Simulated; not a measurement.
# TbS: one candidate of a structure search

Where does this trial cell of TbS go when cell and atoms are let free?

Method: DFT PBE, scalar-relativistic, plane waves, PAW; 4f electrons in the core of a trivalent norm-conserving potential.

**1. The structure to begin with**

The structure is hexagonal, space group P6/mmm (No. 191). Conventional cell: a = 4.072 Å, b = 4.072 Å, c = 8.005 Å, α = 90.00°, β = 90.00°, γ = 120.00°. Tb (site symmetry 6mm) has 6 S at 3.26 Å and 1 Tb at 3.48 Å in its first shell of neighbours. S (site symmetry -6m2) is surrounded by 3 S at 2.35 Å and 6 Tb at 3.26 Å.

As a file:

```
Tb S
1.0
     4.07219    0.00000    0.00000
    -2.03610    3.52662    0.00000
     0.00000    0.00000    8.00453
Tb S
2 2
Direct
  0.00000 0.00000 0.71744
  0.00000 0.00000 0.28256
  0.33333 0.66667 0.00000
  0.66667 0.33333 0.00000
```

A structure generator made this guess: random cell by space group and Wyckoff sites (P6/mmm, No. 191). Its size is a rough estimate.

**2. The guess as it stands, on a coarse mesh**

The input, input.yaml:

```yaml
crystal:
  lattice:
    - [4.07219365, 0.0, 0.0]
    - [-2.03609682, 3.52662315, 0.0]
    - [0.0, 0.0, 8.00453056]
  atoms:
    - { symbol: Tb, position: [0.0, 0.0, 0.71744205] }
    - { symbol: Tb, position: [0.0, 0.0, 0.28255795] }
    - { symbol: S, position: [0.33333333, 0.66666667, 0.0] }
    - { symbol: S, position: [0.66666667, 0.33333333, 0.0] }
basis:
  ecutwfc: 690
kpoints:
  mp_grid: { grid: [6, 6, 2] }
hamiltonian:
  xc: pbe
  pseudopotentials:
    kind: paw
    paw: { Tb: "pseudopotentials/pbe/nc/lanthanide_3plus/Tb.nc.paw" }
scf:
  occupations: { method: gaussian, width: 0.1 }
  lower_state_search: "off"
output:
  forces: true
  stress: true
  eigenvalues: true
```

Command:

```console
$ dft run input.yaml --threads 1 --pin off --max-ram 2560MiB --backend cpu --events-out ev --progress --plain --runs-dir out
```

The log of the run (excerpt; [...] marks lines left out):

```text
Warning: RAYON_NUM_THREADS=1 ignored (pool sized by the plan → 1); use --threads N
Tb: read from a norm-conserving record beside PAW files; such a site has no one-centre terms, and under a hybrid no exact exchange with its core (scaled_semilocal), whatever hamiltonian.pseudopotentials.frozen_core_exchange says
[...]
Pseudopotentials: kind: paw
Pseudopotential: Tb, nc, valence charge 11, recommended cutoff 680.284656 eV (normal), <dir>
Pseudopotential: S, paw, valence charge 6, recommended cutoff 420 eV (normal), S.paw
Functional definition: PBE
[...]
Crystal: 4 atoms, lattice volume = 114.954 Å³
Basis set: ecut = 690 eV, 4757 PW (Γ), exchange–correlation on 72×72×144 points (8 copies of the dense FFT grid, shifted against one another)
[...]
Entropy (-TS):   -0.029772 eV (-7.443 meV/atom)
Fermi energy:    8.480459 eV
[...]
--- Forces (eV/Å), atoms counted from 1 ---
  atom   1  Tb     0.00000000     0.00000000     1.63192916
  atom   2  Tb     0.00000000     0.00000000    -1.63192916
  atom   3  S     -0.00000000     0.00000000     0.00000000
  atom   4  S      0.00000000    -0.00000000     0.00000000
[...]
--- Stress (GPa, compression-positive) ---
        2.454885       0.000000       0.000000
        0.000000       2.454885       0.000000
        0.000000       0.000000     -13.470806
  P = ⅓ Tr σ = -2.8537 GPa (-28.537 kbar)
--- Band table (eV; the first three rows and the last of 14) ---
  k-point 0: bands = ["-38.8766", "-38.8632", "-15.6158", "-15.4269", "-15.4269", "-15.4047", "-15.4047", "-15.3652", "-8.1959", "-1.2133", "1.8090", "2.2715", "2.2715", "5.2330", "6.6230", "6.6230", "7.6778", "7.9168", "8.2065", "9.4622", "9.4622"]
[...]
```

It took 4.1 s on 1 thread of Intel Xeon at 2.70GHz, shared host; peak memory 0.41 GiB.

The probe gives pressure -2.9 GPa, largest force 1.63 eV/Å, gap on this mesh none (metal). A cheap, loose relaxation comes first.

**3. A loose first relaxation**

Edit input.yaml of step 2 so:

```diff
@@ -26 +26,6 @@
   eigenvalues: true
+relax:
+  adjacent_minimum: "off"
+  f_tol: 0.04
+  max_steps: 70
+  cell: { stress_tol: 0.4 }
```

Command:

```console
$ dft run input.yaml --threads 1 --pin off --max-ram 2560MiB --backend cpu --events-out ev --progress --plain --runs-dir out
```

The log of the run:

```text
Warning: RAYON_NUM_THREADS=1 ignored (pool sized by the plan → 1); use --threads N
Tb: read from a norm-conserving record beside PAW files; such a site has no one-centre terms, and under a hybrid no exact exchange with its core (scaled_semilocal), whatever hamiltonian.pseudopotentials.frozen_core_exchange says
Engine: dft, x86_64-unknown-linux-gnu
[... 4 set-up lines as earlier in the session ...]
  parameter kappa = 0.804
  parameter beta = 0.06672455060314922
  exchange = pbe_x(kappa = kappa, mu = beta*pi^2/3)
  correlation = pbe_c(beta = beta)
Crystal: 4 atoms, lattice volume = 114.954 Å³
Basis set: ecut = 690 eV, 4757 PW (Γ), exchange–correlation on 72×72×144 points (8 copies of the dense FFT grid, shifted against one another)
Bands: 21, of which v1, the nominal top of the filled ones, is band 17 counted from 1 (16 counted from 0)
Symmetry: 24 space group operations
Space group: P6/mmm (ITA 191), of the structure as read, at distance tolerance 4.9e-5 Å
k-points: 14 of 72
Non-local potential: Tb, projectors of the file, l = 0: 2, l = 1: 2, l = 2: 2, l = 3: 1
Non-local potential: S, projectors of the file, l = 0: 2, l = 1: 2, l = 2: 2
PAW form: soft (Blöchl's): semilocal exchange-correlation on the pseudo side does not see the compensation charge
PAW one-centre angular grid: S, 110 points (default); XC on 64 Gauss nodes
Initial density: superposition of atomic densities (chi_scale 0.1, normalization cell)
Initial wavefunctions: pseudopotential atomic-orbital guess
Functional: x = pbe(κ = 0.804, μ = 0.2195149727645171), c = pbe(β = 0.06672455060314922)
SCF iter   1: F=—  HF=-4125.092462 eV  |F-HF|=—  |Δ(HF+E_count)|=         —  Δρ=2.26e-2  dr2=2.06e0  ethr=3.10e-3  ⟨swp⟩=6.9  Hψ=1329  notcnv=0
preconditioner: auto → Kerker (q_TF=auto, 2.227 Å⁻¹)  [metal: Δε(μ)=0.062 eV  Ē_g=5.307 eV  σ=0.100 eV  W_gap=0.31  n_scr=22 (ndim 8)  ℏωp=13.4 eV  f_vac=0.000  D(μ)=4.87/eV (n_scr^D=36)]
SCF iter   2: F=—  HF=-4124.795488 eV  |F-HF|=—  |Δ(HF+E_count)|=   2.97e-1  Δρ=1.15e-2  dr2=3.53e-1  ethr=3.10e-3  ⟨swp⟩=2.9  Hψ=486  notcnv=0
SCF iter   3: F=—  HF=-4124.723315 eV  |F-HF|=—  |Δ(HF+E_count)|=   7.22e-2  Δρ=4.43e-3  dr2=5.30e-2  ethr=1.04e-3  ⟨swp⟩=3.0  Hψ=494  notcnv=0  defer=1
SCF iter   4: F=—  HF=-4124.713244 eV  |F-HF|=—  |Δ(HF+E_count)|=   1.01e-2  Δρ=8.83e-4  dr2=5.47e-3  ethr=1.56e-4  ⟨swp⟩=2.4  Hψ=523  notcnv=0  defer=1
SCF iter   5: F=—  HF=-4124.712751 eV  |F-HF|=—  |Δ(HF+E_count)|=   4.94e-4  Δρ=2.23e-4  dr2=3.16e-4  ethr=1.61e-5  ⟨swp⟩=2.1  Hψ=397  notcnv=0  defer=1
SCF iter   6: F=—  HF=-4124.712713 eV  |F-HF|=—  |Δ(HF+E_count)|=   3.74e-5  Δρ=4.93e-5  dr2=6.04e-6  ethr=9.29e-7  ⟨swp⟩=2.1  Hψ=405  notcnv=0
SCF iter   7: F=—  HF=-4124.712833 eV  |F-HF|=—  |Δ(HF+E_count)|=   1.20e-4  Δρ=1.17e-5  dr2=3.81e-7  ethr=1.78e-8  ⟨swp⟩=2.4  Hψ=513  notcnv=0
SCF iter   8: F=-4124.712833 eV  HF=-4124.712833 eV  |F-HF|=1.20e-8  |Δ(HF+E_count)|=   4.45e-8  Δρ=2.95e-6  dr2=2.82e-8  ethr=2.94e-10  ⟨swp⟩=9.0  Hψ=1555  notcnv=0
SCF 1 converged in 8 iterations: F = -4124.712833 eV  dr2 = 2.82e-8
relax step   1: F+E_penalty+E_count = -4124.71283296 eV  Δ(F+E_penalty+E_count) = +0.000e0 eV  max|allowed force component| = 1.632e0 eV/Å  Δτ_max = 0.0000 Å  P = -2.854 GPa  Ω = 114.954 Å³  (8 SCF iters, dr2 threshold 1.00e-7 eV, accepted)
Crystal: 4 atoms, lattice volume = 112.306 Å³
Basis set: ecut = 690 eV, 4623 PW (Γ), exchange–correlation on 72×72×144 points (8 copies of the dense FFT grid, shifted against one another)
Initial density: handed on by an earlier stage of this run
Initial wavefunctions: those handed on with the density
iter 1 solved again at ethr=1.54e-3 eV; its pass at ethr=3.10e-3 eV (dr2=5.25e-1 eV) is discarded
SCF iter   1: F=—  HF=-4125.885652 eV  |F-HF|=—  |Δ(HF+E_count)|=         —  Δρ=8.80e-3  dr2=5.26e-1  ethr=1.54e-3  ⟨swp⟩=1.0  Hψ=2206  notcnv=0
preconditioner: auto → Kerker (q_TF=auto, 2.236 Å⁻¹)  [metal: Δε(μ)=0.101 eV  Ē_g=5.774 eV  σ=0.100 eV  W_gap=0.48  n_scr=22 (ndim 8)  ℏωp=14.0 eV  f_vac=0.000  D(μ)=3.20/eV (n_scr^D=22)]
SCF iter   2: F=—  HF=-4125.831988 eV  |F-HF|=—  |Δ(HF+E_count)|=   5.37e-2  Δρ=5.30e-3  dr2=2.39e-1  ethr=1.54e-3  ⟨swp⟩=1.2  Hψ=303  notcnv=0
SCF iter   3: F=—  HF=-4125.791953 eV  |F-HF|=—  |Δ(HF+E_count)|=   4.00e-2  Δρ=1.88e-3  dr2=7.19e-3  ethr=7.03e-4  ⟨swp⟩=2.7  Hψ=475  notcnv=0
SCF iter   4: F=—  HF=-4125.791636 eV  |F-HF|=—  |Δ(HF+E_count)|=   3.17e-4  Δρ=1.05e-3  dr2=1.07e-2  ethr=2.11e-5  ⟨swp⟩=2.3  Hψ=477  notcnv=0
SCF iter   5: F=—  HF=-4125.790788 eV  |F-HF|=—  |Δ(HF+E_count)|=   8.48e-4  Δρ=7.63e-4  dr2=3.74e-3  ethr=2.11e-5  ⟨swp⟩=2.0  Hψ=384  notcnv=0
SCF iter   6: F=—  HF=-4125.790470 eV  |F-HF|=—  |Δ(HF+E_count)|=   3.18e-4  Δρ=2.52e-4  dr2=3.69e-4  ethr=1.10e-5  ⟨swp⟩=1.4  Hψ=307  notcnv=0
SCF iter   7: F=—  HF=-4125.790531 eV  |F-HF|=—  |Δ(HF+E_count)|=   6.10e-5  Δρ=5.92e-5  dr2=1.99e-5  ethr=1.08e-6  ⟨swp⟩=1.8  Hψ=345  notcnv=0
SCF iter   8: F=-4125.790529 eV  HF=-4125.790529 eV  |F-HF|=8.69e-9  |Δ(HF+E_count)|=   1.37e-6  Δρ=6.60e-6  dr2=5.58e-8  ethr=1.18e-9  ⟨swp⟩=9.4  Hψ=1805  notcnv=0
the search or the solves at the SCF's close seem to have found levels that the self-consistency loop had missed (the run counts 1). By its estimate they hold under 1e-12 electrons; where the run keeps them, the occupations were computed again with them
SCF 2 converged in 8 iterations: F = -4125.790529 eV  dr2 = 5.58e-8
relax step   2: F+E_penalty+E_count = -4125.79052938 eV  Δ(F+E_penalty+E_count) = -1.078e0 eV  max|allowed force component| = 2.006e0 eV/Å  Δτ_max = 0.1598 Å  P = -2.989 GPa  Ω = 112.306 Å³  energy of the carried Pulay correction = +6.758e-5 eV  (8 SCF iters, dr2 threshold 4.00e-7 eV, accepted)
Crystal: 4 atoms, lattice volume = 108.960 Å³
Basis set: ecut = 690 eV, 4453 PW (Γ), exchange–correlation on 72×72×144 points (8 copies of the dense FFT grid, shifted against one another)
iter 1 solved again at ethr=8.89e-4 eV; its pass at ethr=3.10e-3 eV (dr2=3.02e-1 eV) is discarded
SCF iter   1: F=—  HF=-4126.869735 eV  |F-HF|=—  |Δ(HF+E_count)|=         —  Δρ=8.72e-3  dr2=3.04e-1  ethr=8.89e-4  ⟨swp⟩=1.0  Hψ=2213  notcnv=0
preconditioner: auto → Kerker (q_TF=auto, 2.247 Å⁻¹)  [metal: Δε(μ)=0.075 eV  Ē_g=6.169 eV  σ=0.100 eV  W_gap=0.36  n_scr=22 (ndim 8)  ℏωp=14.2 eV  f_vac=0.000  D(μ)=3.89/eV (n_scr^D=34)]
SCF iter   2: F=—  HF=-4126.830697 eV  |F-HF|=—  |Δ(HF+E_count)|=   3.90e-2  Δρ=5.02e-3  dr2=1.15e-1  ethr=8.89e-4  ⟨swp⟩=1.4  Hψ=306  notcnv=0
SCF iter   3: F=—  HF=-4126.806955 eV  |F-HF|=—  |Δ(HF+E_count)|=   2.37e-2  Δρ=8.94e-4  dr2=3.78e-3  ethr=3.39e-4  ⟨swp⟩=2.4  Hψ=385  notcnv=0
SCF iter   4: F=—  HF=-4126.806901 eV  |F-HF|=—  |Δ(HF+E_count)|=   5.39e-5  Δρ=4.79e-4  dr2=3.44e-4  ethr=1.11e-5  ⟨swp⟩=2.6  Hψ=549  notcnv=0
SCF iter   5: F=—  HF=-4126.806949 eV  |F-HF|=—  |Δ(HF+E_count)|=   4.84e-5  Δρ=1.18e-4  dr2=5.53e-5  ethr=1.01e-6  ⟨swp⟩=2.4  Hψ=496  notcnv=0
SCF iter   6: F=—  HF=-4126.806940 eV  |F-HF|=—  |Δ(HF+E_count)|=   8.68e-6  Δρ=3.31e-5  dr2=2.44e-6  ethr=1.63e-7  ⟨swp⟩=2.4  Hψ=427  notcnv=0
SCF iter   7: F=-4126.806940 eV  HF=-4126.806940 eV  |F-HF|=1.06e-7  |Δ(HF+E_count)|=   1.71e-7  Δρ=9.89e-6  dr2=2.29e-7  ethr=1.18e-9  ⟨swp⟩=8.4  Hψ=1523  notcnv=0
SCF 3 converged in 7 iterations: F = -4126.806940 eV  dr2 = 2.29e-7
relax step   3: F+E_penalty+E_count = -4126.80694015 eV  Δ(F+E_penalty+E_count) = -1.016e0 eV  max|allowed force component| = 8.717e-1 eV/Å  Δτ_max = 0.1961 Å  P = -0.308 GPa  Ω = 108.960 Å³  energy of the carried Pulay correction = +1.553e-4 eV  (7 SCF iters, dr2 threshold 4.00e-7 eV, accepted)
[... 14 lines left out ...]
relax step   4: F+E_penalty+E_count = -4127.26201644 eV  Δ(F+E_penalty+E_count) = -4.551e-1 eV  max|allowed force component| = 8.070e-2 eV/Å  Δτ_max = 0.0703 Å  P = +1.837 GPa  Ω = 106.387 Å³  energy of the carried Pulay correction = +2.245e-4 eV  (7 SCF iters, dr2 threshold 4.00e-7 eV, accepted)
[... 12 lines left out ...]
relax step   5: F+E_penalty+E_count = -4127.52302851 eV  Δ(F+E_penalty+E_count) = -2.610e-1 eV  max|allowed force component| = 6.451e-2 eV/Å  Δτ_max = 0.0106 Å  P = +1.640 GPa  Ω = 105.993 Å³  energy of the carried Pulay correction = +2.353e-4 eV  (6 SCF iters, dr2 threshold 4.00e-7 eV, accepted)
[... 12 lines left out ...]
relax step   6: F+E_penalty+E_count = -4127.58877721 eV  Δ(F+E_penalty+E_count) = -6.575e-2 eV  max|allowed force component| = 5.603e-1 eV/Å  Δτ_max = 0.0126 Å  P = -1.489 GPa  Ω = 111.011 Å³  energy of the carried Pulay correction = +1.012e-4 eV  (6 SCF iters, dr2 threshold 4.00e-7 eV, accepted)
[... 11 lines left out ...]
relax step   7: F+E_penalty+E_count = -4127.62117183 eV  Δ(F+E_penalty+E_count) = -3.239e-2 eV  max|allowed force component| = 7.537e-2 eV/Å  Δτ_max = 0.0462 Å  P = -0.318 GPa  Ω = 110.381 Å³  energy of the carried Pulay correction = +1.177e-4 eV  (6 SCF iters, dr2 threshold 4.00e-7 eV, accepted)
[... 10 lines left out ...]
relax step   8: F+E_penalty+E_count = -4127.62089946 eV  Δ(F+E_penalty+E_count) = +2.724e-4 eV  max|allowed force component| = 4.955e-2 eV/Å  Δτ_max = 0.0196 Å  P = +0.464 GPa  Ω = 108.199 Å³  energy of the carried Pulay correction = +1.756e-4 eV  (5 SCF iters, dr2 threshold 3.55e-7 eV, rejected (line search))
[... 11 lines left out ...]
relax step   9: F+E_penalty+E_count = -4127.62289708 eV  Δ(F+E_penalty+E_count) = -1.725e-3 eV  max|allowed force component| = 1.728e-2 eV/Å  Δτ_max = 0.0112 Å  P = -0.051 GPa  Ω = 109.453 Å³  energy of the carried Pulay correction = +1.422e-4 eV  (6 SCF iters, accepted)
Basis set: ecut = 690 eV, 4551 PW (Γ), exchange–correlation on 80×80×108 points (8 copies of the dense FFT grid, shifted against one another)
Initial wavefunctions: pseudopotential atomic-orbital guess (no wavefunctions were taken with the density)
iter 1 solved again at ethr=1.98e-7 eV; its pass at ethr=3.10e-3 eV (dr2=6.72e-5 eV) is discarded
SCF iter   1: F=—  HF=-4127.629610 eV  |F-HF|=—  |Δ(HF+E_count)|=         —  Δρ=3.52e-4  dr2=1.02e-5  ethr=1.98e-7  ⟨swp⟩=5.1  Hψ=2404  notcnv=0
preconditioner: auto → Resta (q_TF=auto, 2.245 Å⁻¹)  ε∞=5.7  [insulator: Δε(μ)=0.188 eV  Ē_g=6.866 eV  σ=0.100 eV  W_gap=0.80  n_scr=22 (ndim 8)  ℏωp=14.9 eV  f_vac=0.000  D(μ)=1.85/eV (n_scr^D=8)  ε∞_Penn≈5.7]
SCF iter   2: F=—  HF=-4127.629648 eV  |F-HF|=—  |Δ(HF+E_count)|=   3.72e-5  Δρ=1.82e-4  dr2=2.63e-6  ethr=3.00e-8  ⟨swp⟩=2.6  Hψ=484  notcnv=0
SCF iter   3: F=—  HF=-4127.629749 eV  |F-HF|=—  |Δ(HF+E_count)|=   1.01e-4  Δρ=4.09e-6  dr2=6.12e-9  ethr=7.73e-9  ⟨swp⟩=2.2  Hψ=507  notcnv=0
SCF iter   4: F=-4127.629749 eV  HF=-4127.629749 eV  |F-HF|=8.76e-10  |Δ(HF+E_count)|=   2.77e-9  Δρ=1.01e-6  dr2=1.38e-9  ethr=7.53e-12  ⟨swp⟩=7.9  Hψ=1460  notcnv=0
SCF 10 converged in 4 iterations: F = -4127.629749 eV  dr2 = 1.38e-9
relax step  10: F+E_penalty+E_count = -4127.62974874 eV  Δ(F+E_penalty+E_count) = -6.852e-3 eV  max|allowed force component| = 1.782e-2 eV/Å  Δτ_max = 0.0000 Å  P = +0.072 GPa  Ω = 109.453 Å³  stress off target by 1.74e-1 GPa  SCF on the basis re-selected at this cell (its energy is not comparable with the rows above)  (4 SCF iters)
basis re-selected at this cell: Δ(F+E_penalty+E_count) = -6.852e-3 eV, ΔP = +0.123 GPa vs the last step (what re-selecting the basis moved, of the pressure what is left beyond the Pulay correction that the steps carried, after the strain that the cell walked since its last selection, with what the two solves' SCF thresholds leave and, on support functions, any second-order correction that the steps lacked; it is no measure of the basis error at this ecutwfc). The dense FFT grid was sized anew with the basis: this SCF ran on 40×40×54 points, the steps before it on 36×36×72, so part of this shift can come from that change (see relax.cell in the input reference). This SCF's stress stands 1.74e-1 GPa from its target on what of the cell is left free (relax.cell.stress_tol is 4.00e-1 GPa) and its largest allowed force component is 1.78e-2 eV/Å (relax.f_tol is 4.00e-2 eV/Å): within both
SCF converged after 4 iterations
Free energy (F): -4127.629749 eV
Harris-Foulkes:  -4127.629749 eV  (|F-HF|=8.76e-10)
Internal energy: -4127.620514 eV  (E = F + TS)
E sigma→0 (E₀):  -4127.625132 eV
Entropy (-TS):   -0.009234 eV (-2.309 meV/atom)
Fermi energy:    8.698259 eV
--- Per-component energies (eV) ---
  E_band       = -271.516963
  E_kinetic    = 777.559456
  E_local      = -1824.589713  (includes V_loc(G=0)·N_el)
  E_nonlocal   = 120.647847
  E_hartree    = 618.268735
  E_xc         = -782.312797
  E_vxc        = -571.636151  (∫ρ·V_xc dr)
  E_paw        = -1200.664624  (= ΣΔE_a)
  E_vpaw       = -10.035455  (= ΣTr[D̂ρ^β])
  E_aug_tail   = 0.000001  (compensation charges beyond the density's cutoff)
  E_ewald      = -1836.529420
  E_smearing   = -0.009234  (= −TS)
  E_closure    = 0.000000  (closes the sum)
  Σ components = -4127.629749   (vs F -4127.629749, Δ=0.00e0)
--- Forces (eV/Å), atoms counted from 1 ---
  atom   1  Tb     0.00000000     0.00000000     0.01782244
  atom   2  Tb     0.00000000     0.00000000    -0.01782244
  atom   3  S      0.00000000     0.00000000     0.00000000
  atom   4  S     -0.00000000    -0.00000000     0.00000000
  max |Σ_I F_I| component: 3.70e-17 eV/Å
--- Stress (GPa, compression-positive) ---
        0.173511       0.000000       0.000000
        0.000000       0.173511       0.000000
        0.000000       0.000000      -0.131482
  P = ⅓ Tr σ = 0.0718 GPa (0.718 kbar)
--- Band table (eV; the first three rows and the last of 14) ---
  k-point 0: bands = ["-37.9559", "-37.8008", "-15.3904", "-14.6854", "-14.6854", "-14.4768", "-14.4768", "-13.8774", "-6.6226", "-2.1947", "2.5779", "2.5779", "2.9191", "5.6804", "5.6804", "6.6448", "7.1660", "8.0996", "9.8568", "9.8568", "11.6709"]
  k-point 1: bands = ["-37.9384", "-37.8190", "-15.1485", "-14.6579", "-14.6579", "-14.5059", "-14.5059", "-14.1781", "-6.6038", "-2.1936", "2.5881", "2.5881", "2.6972", "5.8019", "5.8019", "7.1319", "8.1979", "9.1008", "9.5164", "9.5164", "11.3449"]
  k-point 2: bands = ["-37.9554", "-37.8005", "-15.3826", "-14.7138", "-14.6906", "-14.4909", "-14.4800", "-13.8763", "-6.4282", "-2.7566", "2.4632", "3.1294", "3.1934", "5.6766", "6.0858", "6.4770", "7.2783", "8.1273", "10.1721", "10.8005", "10.8912"]
  k-point 13: bands = ["-37.9362", "-37.8173", "-15.1099", "-14.7317", "-14.7317", "-14.5463", "-14.5463", "-14.1707", "-4.9522", "-4.9522", "1.7813", "4.7318", "4.7318", "5.5151", "5.5151", "9.4485", "9.4485", "9.4506", "10.0553", "10.2240", "10.6727"]
--- Relaxed structure (9 steps of the walk, 8 accepted, 1 SCFs on fresh bases) ---
  F+E_penalty+E_count = -4127.62974874 eV   max|allowed force component| = 1.782e-2 eV/Å   (the final SCF, on the basis selected at the relaxed cell)
  cell:  # Å, volume = 109.4533 Å³
    - [4.495297032106161, -3.1866865062723253e-9, 0.0]
    - [-2.2476485132933286, 3.89304142895407, 0.0]
    - [0.0, 0.0, 6.254341014404078]
  atoms:
    - { symbol: Tb, position: [-3.688294642068326e-35, -8.532994639171185e-37, 0.77215233069256] }
    - { symbol: Tb, position: [-6.591549620209005e-36, 3.2140945331625197e-35, 0.22784766930744005] }
    - { symbol: S, position: [0.3333333333333333, 0.6666666666666666, 0.0] }
    - { symbol: S, position: [0.6666666666666667, 0.33333333333333337, 0.0] }
```

Wall time 44 s (1 thread of Intel Xeon at 2.70GHz, shared host); peak memory 0.44 GiB.

Step by step:

| step | E - E(step 1) (eV/cell) | largest force component (eV/Å) | pressure (GPa) | volume (Å³) |
| --- | --- | --- | --- | --- |
| 1 | 0.0000 | 1.6319 | -2.85 | 114.95 |
| 2 | -1.0777 | 2.0060 | -2.99 | 112.31 |
| 3 | -2.0941 | 0.8717 | -0.31 | 108.96 |
| 4 | -2.5492 | 0.0807 | 1.84 | 106.39 |
| 5 | -2.8102 | 0.0645 | 1.64 | 105.99 |
| 6 | -2.8759 | 0.5603 | -1.49 | 111.01 |
| 7 | -2.9083 | 0.0754 | -0.32 | 110.38 |
| 8 | -2.9081 | 0.0496 | 0.46 | 108.20 |
| 9 | -2.9101 | 0.0173 | -0.05 | 109.45 |
| 10 | -2.9169 | 0.0178 | 0.07 | 109.45 |

Step 1 is the start. Step 10 repeats the geometry before it on a plane-wave basis chosen anew for that cell, so its energy need not be comparable with the rows above. Step 8 was tried and not accepted.

|  | before | after | change |
| --- | --- | --- | --- |
| a (Å) | 4.072 | 4.495 | +10.4 % |
| b (Å) | 4.072 | 4.495 | +10.4 % |
| c (Å) | 8.005 | 6.254 | -21.9 % |
| volume (Å³/atom) | 28.74 | 27.36 | -4.8 % |
| shortest distance (Å) | 2.351 | 2.595 | +10.4 % |
| space group (0.01 Å) | P6/mmm | P6/mmm | same |

Forces and stress were held to the start's 24 operations: a distortion of lower symmetry was not tested.

**4. Another rough relaxation**

The end of the coarse run is made exact in the group found at a tolerance of 0.06 Å and reduced to its primitive cell.

The input, input.yaml:

```yaml
crystal:
  lattice:
    - [4.4952970321, 0.0, 0.0]
    - [-2.2476485161, 3.8930414274, 0.0]
    - [0.0, 0.0, 6.2543410144]
  atoms:
    - { symbol: Tb, position: [0.0, 0.0, 0.7721523307] }
    - { symbol: Tb, position: [0.0, 0.0, 0.2278476693] }
    - { symbol: S, position: [0.3333333333, 0.6666666667, 0.0] }
    - { symbol: S, position: [0.6666666667, 0.3333333333, 0.0] }
basis:
  ecutwfc: 690
kpoints:
  mp_grid: { grid: [6, 6, 4] }
hamiltonian:
  xc: pbe
  pseudopotentials:
    kind: paw
    paw: { Tb: "pseudopotentials/pbe/nc/lanthanide_3plus/Tb.nc.paw" }
scf:
  occupations: { method: gaussian, width: 0.1 }
  lower_state_search: "off"
output:
  forces: true
  stress: true
  eigenvalues: true
relax:
  adjacent_minimum: "off"
  f_tol: 0.04
  max_steps: 70
  cell: { stress_tol: 0.4 }
```

Command:

```console
$ dft run input.yaml --threads 1 --pin off --max-ram 2560MiB --backend cpu --events-out ev --progress --plain --runs-dir out
```

The log of the run (excerpt; [...] marks lines left out):

```text
[...]
relax step   5: F+E_penalty+E_count = -4127.49965914 eV  Δ(F+E_penalty+E_count) = -9.874e-5 eV  max|allowed force component| = 1.830e-2 eV/Å  Δτ_max = 0.0000 Å  P = +0.151 GPa  Ω = 110.309 Å³  stress off target by 1.91e-1 GPa  SCF on the basis re-selected at this cell (its energy is not [...]
SCF converged after 4 iterations
Free energy (F): -4127.499659 eV
[...]
E sigma→0 (E₀):  -4127.487245 eV
[...]
    - [-2.2295902527269584, 3.8617635977261546, -1.165359255493701e-18]
    - [8.393784134353547e-35, -1.8722005208871887e-18, 6.405769912049733]
  atoms:
    - { symbol: Tb, position: [1.2651438807897395e-21, 2.530287761551216e-21, 0.7720672132893504] }
    - { symbol: Tb, position: [-1.265143880789571e-21, -2.5302877615511438e-21, 0.2279327867106496] }
    - { symbol: S, position: [0.3333333333333333, 0.6666666666666666, 1.386815550977137e-19] }
    - { symbol: S, position: [0.6666666666666667, 0.3333333333333333, 1.3868155509771347e-19] }
```

Run time: 32 s. Hardware: 1 thread of Intel Xeon at 2.70GHz, shared host; peak memory 0.46 GiB.

(Part 1 of 2 ends here.)
